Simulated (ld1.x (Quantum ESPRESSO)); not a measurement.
# Antimony: generating and testing a PAW potential

Aim: build the potential from the settings below, then test how well it stands in for the atom: other configurations, scattering, ghost states and the plane-wave cutoff that it needs.

Program: ld1.x (Quantum ESPRESSO) 7.5. Reference atom: PBEsol, scalar-relativistic, spherical and spin-unpolarised. All values are calculated.

## Step 1: The design

The settings as typed:

- element: antimony (Sb, Z = 51)
- type: PAW
- frozen core: [Kr]
- valence charge: 15
- reference configuration: 4d10 5s2 5p3
- partial waves: 5s (bound): rcut 1.25, rcutus 1.75 bohr; 5s channel at -0.25 Ry: rcut 1.25, rcutus 1.75 bohr; 5p (bound): rcut 2.25, rcutus 2.35 bohr; 5p channel at 1.65 Ry: rcut 2.25, rcutus 2.35 bohr; 4d (bound): rcut 0.85, rcutus 1.00 bohr; 4d channel at -1.45 Ry: rcut 0.85, rcutus 1.00 bohr
- local potential: all-electron potential smoothed inside 0.90 bohr (lloc = -1)
- core correction: Bessel-smoothed model core, default radius (core density twice the valence density)
- augmentation charge: PSQ, inside the norm-conserving radii

An earlier all-electron run gives the scale for the radii.

All-electron outer shells of the reference configuration (PBEsol, scalar-relativistic, ld1.x):

```json
{"shell": "4s", "level (eV)": "-148.62", "outermost node (bohr)": "0.39", "outermost maximum (bohr)": "0.73"}
{"shell": "4p", "level (eV)": "-101.63", "outermost node (bohr)": "0.39", "outermost maximum (bohr)": "0.76"}
{"shell": "4d", "level (eV)": "-33.45", "outermost node (bohr)": "0.38", "outermost maximum (bohr)": "0.84"}
{"shell": "5s", "level (eV)": "-12.88", "outermost node (bohr)": "0.95", "outermost maximum (bohr)": "1.90"}
{"shell": "5p", "level (eV)": "-4.84", "outermost node (bohr)": "1.04", "outermost maximum (bohr)": "2.35"}
```

## Step 2: Generating the potential

The input, Sb.in:

```
 &input
   title='Sb', zed=51., rel=1, dft='PBESOL', iswitch=3,
   config='[Kr] 4d10 5s2 5p3',
   nld=3, rlderiv=2.55, eminld=-4.0, emaxld=5.0, deld=0.02
 /
 &inputp
   pseudotype=3, lpaw=.true., tm=.true., lloc=-1, rcloc=0.90,
   nlcc=.true., new_core_ps=.true.,
   which_augfun='PSQ', rmatch_augfun_nc=.true.,
   file_pseudopw='Sb.UPF', file_wfcaegen='ae.wfc', file_wfcncgen='nc.wfc', file_beta='beta', file_chi='chi', file_wfcusgen='us.wfc'
 /
6
5S  1  0   2.00   0.00  1.25  1.75  0.0
5S  1  0   0.00  -0.25  1.25  1.75  0.0
5P  2  1   3.00   0.00  2.25  2.35  0.0
5P  2  1   0.00   1.65  2.25  2.35  0.0
4D  3  2  10.00   0.00  0.85  1.00  0.0
4D  3  2   0.00  -1.45  0.85  1.00  0.0
 &test
   configts(1)='4d10 5s2 5p3'
 /
```

Command:

```sh
$ ld1.x < Sb.in > Sb.out
```

What the program wrote to Sb.out (without the banner and most projector matrices):

```text
     Program LD1 v.7.5
     --------------------------- All-electron run ----------------------------

     Sb
     scalar relativistic calculation

     atomic number is 51.00
     dft =PBESOL   lsd =0 sic =0 latt =0  beta=0.20 tr2=1.0E-14
     Exchange-correlation= PBESOL
                           (   1   4  10   8   0   0   0)
     mesh =1243 r(mesh) =  98.80758 a.u. xmin = -7.00 dx = 0.01250
     1 Ry =  13.60569312 eV, c = 137.03599908

     n l     nl                  e(Ry)          e(Ha)          e(eV)
     1 0     1S 1( 2.00)     -2226.2852     -1113.1426    -30290.1528
     2 0     2S 1( 2.00)      -338.7937      -169.3969     -4609.5235
     2 1     2P 1( 6.00)      -304.2004      -152.1002     -4138.8569
     3 0     3S 1( 2.00)       -66.4028       -33.2014      -903.4562
     3 1     3P 1( 6.00)       -55.1282       -27.5641      -750.0568
     4 0     4S 1( 2.00)       -10.9233        -5.4616      -148.6187
     4 1     4P 1( 6.00)        -7.4696        -3.7348      -101.6291
     3 2     3D 1(10.00)       -37.9122       -18.9561      -515.8217
     4 2     4D 1(10.00)        -2.4585        -1.2293       -33.4500
     5 0     5S 1( 2.00)        -0.9464        -0.4732       -12.8759
     5 1     5P 1( 3.00)        -0.3560        -0.1780        -4.8441

     final scf error:  4.5E-16 reached in  26 iterations

     Etot =  -12957.259597 Ry,   -6478.629799 Ha, -176292.497798 eV

     Ekin =   13551.099363 Ry,    6775.549682 Ha,  184372.099418 eV
     Encl =  -31344.154920 Ry,  -15672.077460 Ha, -426458.953045 eV
     Eh   =    5170.305457 Ry,    2585.152728 Ha,   70345.589396 eV
     Exc  =    -334.509497 Ry,    -167.254749 Ha,   -4551.233567 eV

     normalization and overlap integrals

     s(1S/1S) =  1.000000  <r> =   0.0284  <r2> =    0.0011  r(max) =   0.0184
     s(2S/2S) =  1.000000  <r> =   0.1227  <r2> =    0.0177  r(max) =   0.1034
     s(2P/2P) =  1.000000  <r> =   0.1071  <r2> =    0.0140  r(max) =   0.0826
     s(3S/3S) =  1.000000  <r> =   0.3308  <r2> =    0.1251  r(max) =   0.2991
     s(3P/3P) =  1.000000  <r> =   0.3289  <r2> =    0.1255  r(max) =   0.2918
     s(4S/4S) =  1.000000  <r> =   0.7908  <r2> =    0.7074  r(max) =   0.7266
     s(4P/4P) =  1.000000  <r> =   0.8525  <r2> =    0.8298  r(max) =   0.7639
     s(3D/3D) =  1.000000  <r> =   0.3055  <r2> =    0.1107  r(max) =   0.2449
     s(4D/4D) =  1.000000  <r> =   1.0310  <r2> =    1.2571  r(max) =   0.8442
     s(5S/5S) =  1.000000  <r> =   2.2237  <r2> =    5.6328  r(max) =   1.9025
     s(5P/5P) =  1.000000  <r> =   2.9067  <r2> =    9.8387  r(max) =   2.3530

     ------------------------ End of All-electron run ------------------------

     --------------------- Generating PAW atomic setup --------------------

      Generating local potential from pseudized AE potential:
      Matching radius rcloc =   0.9000

      Local pseudo, rcloc= 0.899 Estimated cut-off energy=    30.71 Ry

      Computing core charge for nlcc:

       r > 0.61 : true rho core
      Core charge pseudized with two Bessel functions
      Integrated core pseudo-charge :  15.11
      Wfc-us  5S rcutus= 1.765  Estimated cut-off energy=    13.81 Ry
      Wfc-us  5S rcutus= 1.765  Estimated cut-off energy=    14.67 Ry
      Wfc-us  5P rcutus= 2.324  Estimated cut-off energy=    13.84 Ry
      Wfc-us  5P rcutus= 2.324  Estimated cut-off energy=    18.62 Ry
      Wfc-us  4D rcutus= 0.993  Estimated cut-off energy=   114.96 Ry
      Wfc-us  4D rcutus= 0.993  Estimated cut-off energy=   117.34 Ry

     Required augmentation: PSQ   radius:    2.350000

     Q pseudized with Bessel functions
     Expected ecutrho=     562.0099 due to l1=  2   l2=  2

     Estimated PAW energy = -469.865132 Ryd

     The PAW screened D coefficients
     1.25967     1.24348     0.00000     0.00000     0.00000     0.00000
     1.24348     1.22746     0.00000     0.00000     0.00000     0.00000
     0.00000     0.00000     0.90788     1.11676     0.00000     0.00000
     0.00000     0.00000     1.11676     1.40562     0.00000     0.00000
     0.00000     0.00000     0.00000     0.00000     1.84819     1.30247
     0.00000     0.00000     0.00000     0.00000     1.30247     0.91929

     The PAW descreened D coefficients (US)
     3.42077     3.24631     0.00000     0.00000     0.00000     0.00000
     3.24631     3.08137     0.00000     0.00000     0.00000     0.00000
     0.00000     0.00000     1.04136     0.02234     0.00000     0.00000
     0.00000     0.00000     0.02234    -0.50466     0.00000     0.00000
     0.00000     0.00000     0.00000     0.00000     1.97705     1.39136
     0.00000     0.00000     0.00000     0.00000     1.39136     0.98193

     ------------------- End of pseudopotential generation -------------------

     [... the all-electron block is printed once more ...]


     Computing logarithmic derivative in   2.55217
     Computing logarithmic derivative in   2.55217
     Computing the partial wave expansion
     R is outside the sphere for l=    0 j= 0.00
     R is outside the sphere for l=    0 j= 0.00
     R is outside the sphere for l=    1 j= 0.00
     R is outside the sphere for l=    1 j= 0.00
     R is outside the sphere for l=    2 j= 0.00
     R is outside the sphere for l=    2 j= 0.00

     ---------------------- Testing the pseudopotential ----------------------

     Sb
     scalar relativistic calculation

     atomic number is 51.00   valence charge is 15.00
     dft = SLA  PW   PSX  PSC   lsd =0 sic =0 latt =0  beta=0.20 tr2=1.0E-14
     mesh =1243 r(mesh) =  98.80758 xmin = -7.00 dx = 0.01250

     n l     nl             e AE (Ry)        e PS (Ry)    De AE-PS (Ry)
     3 2     4D   1(10.00)       -2.45853       -2.45859        0.00006
     1 0     5S   1( 2.00)       -0.94636       -0.94637        0.00001
     2 1     5P   1( 3.00)       -0.35604       -0.35604        0.00000

     eps = 1.2E-16  iter =  6

     Etot =  -12957.259597 Ry,   -6478.629799 Ha, -176292.497798 eV
     Etotps =  -469.865502 Ry,    -234.932751 Ha,   -6392.845825 eV

     Ekin =     294.849653 Ry,     147.424826 Ha,    4011.633893 eV
     Encl =    -570.694218 Ry,    -285.347109 Ha,   -7764.690394 eV
     Ehrt =     140.488475 Ry,      70.244237 Ha,    1911.443072 eV
     Ecxc =    -334.509411 Ry,    -167.254706 Ha,   -4551.232396 eV
     (Ecc =     -40.249616 Ry,     -20.124808 Ha,    -547.623927 eV)

     ---------------------- End of pseudopotential test ----------------------
```

Run time: 1.7 s. Hardware: 1 thread of Neoverse-V2, shared host. This counts the later configuration tests of the new file too.

Partial waves on a coarse radial grid (AE all-electron, PS pseudo):

```tsv
r (bohr)	5p AE	5p PS	5s AE	5s PS
0.118	-0.0203	0.0054	-0.0888	0.0122
0.235	0.1816	0.0210	0.2446	0.0280
0.353	0.0542	0.0466	0.0689	0.0509
0.470	-0.1481	0.0805	-0.2255	0.0831
0.588	-0.2681	0.1220	-0.3713	0.1268
0.705	-0.2805	0.1686	-0.3426	0.1815
0.822	-0.2155	0.2190	-0.2025	0.2466
0.940	-0.1069	0.2718	-0.0131	0.3208
1.058	0.0176	0.3249	0.1802	0.4003
1.175	0.1399	0.3763	0.3517	0.4805
1.292	0.2519	0.4250	0.4928	0.5578
1.410	0.3501	0.4705	0.6020	0.6283
1.528	0.4322	0.5113	0.6799	0.6873
1.645	0.4981	0.5469	0.7302	0.7311
1.763	0.5501	0.5774	0.7582	0.7582
1.880	0.5888	0.6023	0.7676	0.7676
1.998	0.6164	0.6218	0.7624	0.7624
2.115	0.6341	0.6355	0.7462	0.7462
2.232	0.6436	0.6437	0.7218	0.7218
2.350	0.6461	0.6461	0.6912	0.6912
2.468	0.6428	0.6428	0.6564	0.6564
2.585	0.6348	0.6348	0.6195	0.6195
2.702	0.6230	0.6230	0.5814	0.5814
2.820	0.6080	0.6080	0.5426	0.5426
2.938	0.5906	0.5906	0.5042	0.5042
3.055	0.5716	0.5716	0.4670	0.4670
```

## Step 3: Testing the new file in other configurations

The input, Sb.test.in:

```
 &input
   title='Sb', zed=51., rel=1, dft='PBESOL', iswitch=2,
   config='[Kr] 4d10 5s2 5p3'
 /
 &test
   file_pseudo='Sb.UPF', nconf=8,
   configts(1)='4d10 5s2 5p3',
   configts(2)='4d10 5s2 5p2',
   configts(3)='4d10 5s2 5p1',
   configts(4)='4d10 5s2 5p0',
   configts(5)='4d10 5s2 5p3.3',
   configts(6)='4d10 5s2 5p2.5',
   configts(7)='4d10 5s1 5p3',
   configts(8)='4d10 5s0 5p5'
 /
```

Command:

```sh
$ ld1.x < Sb.test.in > Sb.test.out
```

Sb.test.out, the pseudopotential blocks:

```text
     ---------------------- Testing the pseudopotential ----------------------

     Sb
     scalar relativistic calculation

     atomic number is 51.00   valence charge is 15.00
     dft =SLA  PW   PSX  PSC   lsd =0 sic =0 latt =0  beta=0.20 tr2=1.0E-14
     mesh =1243 r(mesh) =  98.80758 xmin = -7.00 dx = 0.01250

     n l     nl             e AE (Ry)        e PS (Ry)    De AE-PS (Ry)
     3 2     4D   1(10.00)       -2.45853       -2.45859        0.00006
     1 0     5S   1( 2.00)       -0.94636       -0.94637        0.00001
     2 1     5P   1( 3.00)       -0.35604       -0.35604        0.00000

     eps = 1.2E-16  iter =  6

     Etot =  -12957.259598 Ry,   -6478.629799 Ha, -176292.497799 eV
     Etotps =  -469.865502 Ry,    -234.932751 Ha,   -6392.845826 eV

     Ekin =     294.849653 Ry,     147.424826 Ha,    4011.633892 eV
     Encl =    -570.694218 Ry,    -285.347109 Ha,   -7764.690397 eV
     Ehrt =     140.488475 Ry,      70.244237 Ha,    1911.443075 eV
     Ecxc =    -334.509411 Ry,    -167.254706 Ha,   -4551.232397 eV
     (Ecc =     -40.249616 Ry,     -20.124808 Ha,    -547.623927 eV)

     ---------------------- End of pseudopotential test ----------------------

     ---------------------- Testing the pseudopotential ----------------------

     Sb
     [...]
     n l     nl             e AE (Ry)        e PS (Ry)    De AE-PS (Ry)
     3 2     4D   1(10.00)       -3.08460       -3.08388       -0.00071
     1 0     5S   1( 2.00)       -1.52208       -1.52209        0.00001
     2 1     5P   1( 2.00)       -0.88420       -0.88390       -0.00030

     eps = 6.3E-15  iter = 15

     Etot =  -12956.646314 Ry,   -6478.323157 Ha, -176284.153656 eV
     Etotps =  -469.252258 Ry,    -234.626129 Ha,   -6384.502220 eV
     dEtot_ae =       0.613283 Ry
     dEtot_ps =       0.613244 Ry,   Delta E=       0.000039 Ry

     [...]
     ---------------------- End of pseudopotential test ----------------------

     ---------------------- Testing the pseudopotential ----------------------

     Sb
     [...]
     n l     nl             e AE (Ry)        e PS (Ry)    De AE-PS (Ry)
     3 2     4D   1(10.00)       -3.80979       -3.80875       -0.00104
     1 0     5S   1( 2.00)       -2.16863       -2.16868        0.00005
     2 1     5P   1( 1.00)       -1.47929       -1.47870       -0.00059

     eps = 2.8E-15  iter = 24

     Etot =  -12955.469481 Ry,   -6477.734741 Ha, -176268.142026 eV
     Etotps =  -468.075649 Ry,    -234.037825 Ha,   -6368.493641 eV
     dEtot_ae =       1.790116 Ry
     dEtot_ps =       1.789853 Ry,   Delta E=       0.000264 Ry

     [...]
     ---------------------- End of pseudopotential test ----------------------

     ---------------------- Testing the pseudopotential ----------------------

     Sb
     [...]
     n l     nl             e AE (Ry)        e PS (Ry)    De AE-PS (Ry)
     3 2     4D   1(10.00)       -4.61309       -4.61317        0.00009
     1 0     5S   1( 2.00)       -2.86490       -2.86540        0.00051
     2 1     5P   1( 0.00)       -2.12153       -2.12117       -0.00036

     eps = 2.9E-15  iter = 19

     Etot =  -12953.672829 Ry,   -6476.836415 Ha, -176243.697332 eV
     Etotps =  -466.279079 Ry,    -233.139540 Ha,   -6344.050062 eV
     dEtot_ae =       3.586768 Ry
     dEtot_ps =       3.586423 Ry,   Delta E=       0.000346 Ry

     [...]
     ---------------------- End of pseudopotential test ----------------------

     ---------------------- Testing the pseudopotential ----------------------

     Sb
     [...]
     n l     nl             e AE (Ry)        e PS (Ry)    De AE-PS (Ry)
     3 2     4D   1(10.00)       -2.29565       -2.29590        0.00024
     1 0     5S   1( 2.00)       -0.79277       -0.79275       -0.00002
     2 1     5P   1( 3.30)       -0.21537       -0.21541        0.00004

     eps = 5.0E-15  iter =  9

     Etot =  -12957.345042 Ry,   -6478.672521 Ha, -176293.660329 eV
     Etotps =  -469.950959 Ry,    -234.975479 Ha,   -6394.008528 eV
     dEtot_ae =      -0.085444 Ry
     dEtot_ps =      -0.085457 Ry,   Delta E=       0.000013 Ry

     [...]
     ---------------------- End of pseudopotential test ----------------------

     ---------------------- Testing the pseudopotential ----------------------

     Sb
     [...]
     n l     nl             e AE (Ry)        e PS (Ry)    De AE-PS (Ry)
     3 2     4D   1(10.00)       -2.75725       -2.75693       -0.00033
     1 0     5S   1( 2.00)       -1.22354       -1.22356        0.00002
     2 1     5P   1( 2.50)       -0.61010       -0.60997       -0.00012

     eps = 9.2E-15  iter = 12

     Etot =  -12957.019049 Ry,   -6478.509524 Ha, -176289.224965 eV
     Etotps =  -469.624947 Ry,    -234.812473 Ha,   -6389.572906 eV
     dEtot_ae =       0.240549 Ry
     dEtot_ps =       0.240555 Ry,   Delta E=      -0.000006 Ry

     [...]
     ---------------------- End of pseudopotential test ----------------------

     ---------------------- Testing the pseudopotential ----------------------

     Sb
     [...]
     n l     nl             e AE (Ry)        e PS (Ry)    De AE-PS (Ry)
     3 2     4D   1(10.00)       -3.18822       -3.18921        0.00100
     1 0     5S   1( 1.00)       -1.58275       -1.58284        0.00009
     2 1     5P   1( 3.00)       -0.93236       -0.93242        0.00005

     eps = 2.3E-15  iter = 14

     Etot =  -12956.002182 Ry,   -6478.001091 Ha, -176275.389786 eV
     Etotps =  -468.607894 Ry,    -234.303947 Ha,   -6375.735195 eV
     dEtot_ae =       1.257416 Ry
     dEtot_ps =       1.257608 Ry,   Delta E=      -0.000192 Ry

     [...]
     ---------------------- End of pseudopotential test ----------------------

     ---------------------- Testing the pseudopotential ----------------------

     Sb
     [...]
     n l     nl             e AE (Ry)        e PS (Ry)    De AE-PS (Ry)
     3 2     4D   1(10.00)       -2.65868       -2.66255        0.00387
     1 0     5S   1( 0.00)       -1.05926       -1.05922       -0.00004
     2 1     5P   1( 5.00)       -0.43801       -0.43858        0.00056

     eps = 6.2E-15  iter = 14

     Etot =  -12956.047337 Ry,   -6478.023669 Ha, -176276.004155 eV
     Etotps =  -468.653693 Ry,    -234.326846 Ha,   -6376.358323 eV
     dEtot_ae =       1.212260 Ry
     dEtot_ps =       1.211809 Ry,   Delta E=       0.000451 Ry

     [...]
     ---------------------- End of pseudopotential test ----------------------
```

Energies count from the reference configuration 4d10 5s2 5p3; the error is all-electron less pseudo.

```tsv
valence configuration	charge	ΔE all-electron (eV)	error AE − PS (meV)
4d10 5s2 5p2	+1	8.344	+0.5
4d10 5s2 5p1	+2	24.356	+3.6
4d10 5s2 5p0	+3	48.800	+4.7
4d10 5s2 5p3.3	-0.3	-1.163	+0.2
4d10 5s2 5p2.5	+0.5	3.273	-0.1
4d10 5s1 5p3	+1	17.108	-2.6
4d10 5s0 5p5	0	16.494	+6.1
```

## Step 4: Does it scatter like the atom?

Taken from the files of the generation run. The phase is arctan(r·u′/u) with u = r·R, unwrapped, with energies in Ry. A pole is an energy at which the radial function vanishes at the test radius. The pseudo phase is shifted by a multiple of π to meet the all-electron one at the reference energy. Levels narrower than the energy grid can be missing from the poles. The last column is the largest difference on the grid between −1 and +1 Ry.

```tsv
channel	radius (bohr)	reference (Ry)	poles AE	poles PS	window around the reference with phases within 0.05 rad (Ry)	largest difference near zero (rad)
s	2.55	-0.95	0.38	0.37, 1.05	below 1.0	0.002
p	2.55	-0.36	1.70	1.70	below 4.9	0.000
d	2.55	-2.46	-2.40, 4.06	-2.40, 4.05	the whole range	0.002
```

Phases (rad) along the scan:

```tsv
E (Ry)	s AE	s PS	p AE	p PS
-4.00	1.325	1.325	1.347	1.347
-3.52	1.296	1.296	1.327	1.327
-3.04	1.254	1.253	1.301	1.300
-2.56	1.184	1.184	1.264	1.264
-2.08	1.048	1.048	1.209	1.208
-1.60	0.669	0.669	1.115	1.114
-1.12	-0.528	-0.528	0.920	0.920
-0.64	-1.247	-1.247	0.379	0.379
-0.16	-1.461	-1.461	-0.706	-0.706
0.32	-1.562	-1.562	-1.224	-1.224
0.80	-1.627	-1.629	-1.416	-1.416
1.28	-1.679	-4.815	-1.514	-1.514
1.76	-1.730	-4.867	-1.577	-1.577
2.24	-1.788	-4.924	-1.626	-1.626
2.72	-1.867	-4.998	-1.670	-1.671
3.20	-1.994	-5.114	-1.716	-1.717
3.68	-2.251	-5.335	-1.770	-1.773
4.16	-2.895	-5.868	-1.845	-1.853
4.64	-3.808	-6.785	-1.967	-1.992
```

## Step 5: Plane-wave convergence, by spherical Bessel functions

This step uses the generator's waves and projectors in a separate script. Basis: spherical Bessel functions vanishing at 20 bohr, q² up to the cutoff; potential fixed at the reference.

All-electron valence levels (Ry): 5s -0.9464, 5p -0.3560, 4d -2.4585. The lowest levels of each channel (Ry) by cutoff; the last column sums, over occupied levels, occupation times the distance from the level at 400 Ry. A positive value at high cutoff is not a bound level.

```tsv
cutoff (Ry)	s #1	s #2	p #1	p #2	d #1	f #1	Σ f·Δε (mRy)
8	-7.4520	-0.9010	-0.3559	0.0258	-0.0697	0.1100	23981.8
15	-15.9927	-0.9456	-0.3560	0.0258	-0.4370	0.1100	20218.4
25	-22.4192	-0.9461	-3.4267	-0.3560	-1.0771	0.1100	13816.3
40	-29.4484	-0.9463	-16.4385	-0.3560	-1.8697	0.1100	5890.1
55	-32.0800	-0.9464	-23.2978	-0.3561	-2.2537	0.1100	2050.2
70	-33.0060	-0.9464	-26.3106	-0.3561	-2.3995	0.1100	592.3
100	-33.7184	-0.9464	-28.1775	-0.3561	-2.4555	0.1100	31.6
120	-33.8484	-0.9464	-28.4326	-0.3561	-2.4579	0.1100	8.0
140	-33.8822	-0.9464	-28.5114	-0.3561	-2.4580	0.1100	7.3
200	-33.9025	-0.9464	-28.5563	-0.3561	-2.4586	0.1100	1.1
230	-33.9027	-0.9464	-28.5578	-0.3561	-2.4586	0.1100	1.0
300	-33.9030	-0.9464	-28.5582	-0.3561	-2.4587	0.1100	0.2
400	-33.9030	-0.9464	-28.5583	-0.3561	-2.4587	0.1100	0.0
```

The sum stays within 10 mRy from 120 Ry and within 1 mRy from 230 Ry. The sum leaves out empty levels, which can need more. Ghost test: ghost states, bound below the all-electron valence or empty levels of the same l: s at -461.3 eV, p at -388.6 eV.

## Step 6: What came out

| quantity | value |
| --- | --- |
| cutoffs for 10 and 1 mRy, occupied levels | 120 Ry and 230 Ry |
| bound ghosts | s at -461.27 eV, p at -388.55 eV |
| largest test error (AE − PS) | +6.1 meV, for 4d10 5s0 5p5 |
| largest phase difference near zero energy, channels read | 0.002 rad |
| lowest eigenvalue of the overlap (Bessel basis) | 0.223 (p) |
| density cutoff estimated by the generator | 562 Ry |

**Reading.** It has a bound ghost (s, p), a state that the atom doesn't have, and that rules the file out. The worst unpolarised test, 4d10 5s0 5p5, is off by 6.1 meV on 16.5 eV; by total energies transferability rates as good. Atomic tests can pass in spite of a ghost, since they solve only for the levels asked. The potential is hard: the looser tolerance needs 120 Ry. The slowest occupied level is 4d: taken alone it needs 120 Ry to come within 1 mRy, against 15 Ry for 5s. Near zero energy the phases of the channels with partial waves agree within 0.002 rad. The pseudo curves have a pole with no partner nearby in the atom's: s at 1.05 Ry. At positive energy that is a spurious or a displaced resonance. These are tests on the free atom; a crystal test is still owed.
